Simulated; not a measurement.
Geometry optimisation, DFT PBEsol, scalar-relativistic, plane waves, PAW.

Input file:

```yaml
crystal:
  lattice:
    - [6.520514, 0.0, 0.0]
    - [0.0, 5.9464, 0.0]
    - [0.0, 0.0, 16.25097]
  atoms:
    - { symbol: Ti, position: [0.0, 0.0, 0.06153479] }
    - { symbol: Ti, position: [0.50000004, 0.25, 0.06153479] }
    - { symbol: O, position: [0.0, 0.0, 0.1840329] }
    - { symbol: O, position: [0.19470001, 0.25, 0.06153479] }
    - { symbol: O, position: [0.50000004, 0.0, 0.13965592] }
    - { symbol: O, position: [0.80530006, 0.25, 0.06153479] }
    - { symbol: Ti, position: [0.50000004, 0.0, 0.26215403] }
    - { symbol: Ti, position: [0.0, 0.25, 0.26215403] }
    - { symbol: O, position: [0.50000004, 0.0, 0.38465213] }
    - { symbol: O, position: [0.69470005, 0.25, 0.26215403] }
    - { symbol: O, position: [1.00000007, 0.0, 0.34027516] }
    - { symbol: O, position: [0.30530002, 0.25, 0.26215403] }
    - { symbol: Ti, position: [0.0, 0.5, 0.06153479] }
    - { symbol: Ti, position: [0.50000004, 0.75, 0.06153479] }
    - { symbol: O, position: [0.0, 0.5, 0.1840329] }
    - { symbol: O, position: [0.19470001, 0.75, 0.06153479] }
    - { symbol: O, position: [0.50000004, 0.5, 0.13965592] }
    - { symbol: O, position: [0.80530006, 0.75, 0.06153479] }
    - { symbol: Ti, position: [0.50000004, 0.5, 0.26215403] }
    - { symbol: Ti, position: [0.0, 0.75, 0.26215403] }
    - { symbol: O, position: [0.50000004, 0.5, 0.38465213] }
    - { symbol: O, position: [0.69470005, 0.75, 0.26215403] }
    - { symbol: O, position: [1.00000007, 0.5, 0.34027516] }
    - { symbol: O, position: [0.30530002, 0.75, 0.26215403] }
    - { symbol: Cl, position: [0.83333339, 0.83333333, 0.4098814] }
    - { symbol: Cl, position: [0.66666671, 0.33333333, 0.4394181] }
basis:
  ecutwfc: 420.0
kpoints:
  mp_grid: { grid: [2, 2, 1] }
hamiltonian:
  xc: pbesol
  pseudopotentials: { kind: paw, paw: { folder: soft_1 } }
scf:
  occupations: { method: gaussian, width: 0.02 }
  lower_state_search: "off"
relax:
  f_tol: 0.03
  max_steps: 60
  adjacent_minimum: "off"
  constraints: [{ sites: [0, 1, 3, 4, 5, 12, 13, 15, 16, 17] }]
```

Run as:

```bash
$ dft run input.yaml --threads 2 --pin off --max-ram 5120MiB --backend cpu --events-out ev --progress --plain --runs-dir out
```

Problem. Where does it end, and by what steps?

Solution. The forces met the threshold. The force dipped under the threshold on the way, but the program's further checks kept it going. Limits of this set-up: coarse k mesh, thin slab, slab without dipole correction, no dispersion correction for a molecule that may bind weakly, PAW files made for another functional. After 19 steps the energy has fallen by 4.226 eV; Cl25 moved furthest, 1.86 Å.

```tsv
step	energy less start (eV)	largest force component (eV/Å)	accepted
0	0.0000	4.223	yes
1	-1.6642	4.122	yes
2	-3.2530	2.898	yes
3	-3.7583	0.862	yes
4	-3.9795	0.487	yes
5	-4.1095	0.308	yes
6	-4.1585	0.482	yes
7	-4.1853	0.356	yes
8	-4.1961	0.396	yes
9	-4.1967	0.223	yes
10	-4.2064	0.296	yes
11	-4.2181	0.066	yes
12	-4.2069	0.400	no
13	-4.2218	0.079	yes
14	-4.2237	0.027	yes
15	-4.2239	0.056	yes
16	-4.2245	0.035	yes
17	-4.2253	0.060	yes
18	-4.2250	0.065	no
19	-4.2262	0.022	yes
```

```xyz
26
Lattice="6.5205 0.0000 0.0000 0.0000 5.9464 0.0000 0.0000 0.0000 16.2510" Properties=species:S:1:pos:R:3
Ti 0.000 0.000 1.000
Ti 3.260 1.487 1.000
O -0.002 0.000 2.758
O 1.270 1.487 1.000
O 3.260 0.000 2.270
O 5.251 1.487 1.000
Ti 3.311 0.000 4.584
Ti 0.044 1.558 4.255
O 3.383 0.000 6.209
O 4.585 1.540 4.190
O 6.416 0.000 5.477
O 1.932 1.498 4.244
Ti 0.000 2.973 1.000
Ti 3.260 4.460 1.000
O 0.020 2.973 2.774
O 1.270 4.460 1.000
O 3.260 2.973 2.270
O 5.251 4.460 1.000
Ti 3.309 2.973 4.423
Ti 0.044 4.388 4.255
O 3.294 2.973 6.233
O 4.585 4.406 4.189
O 6.533 2.973 5.348
O 1.932 4.448 4.244
Cl 6.958 5.946 7.046
Cl 4.268 2.971 7.525
```

Time of the run: 4.2 min on 2 threads of Arm Neoverse V2, with other jobs on the host, peak memory 1.3 GiB.
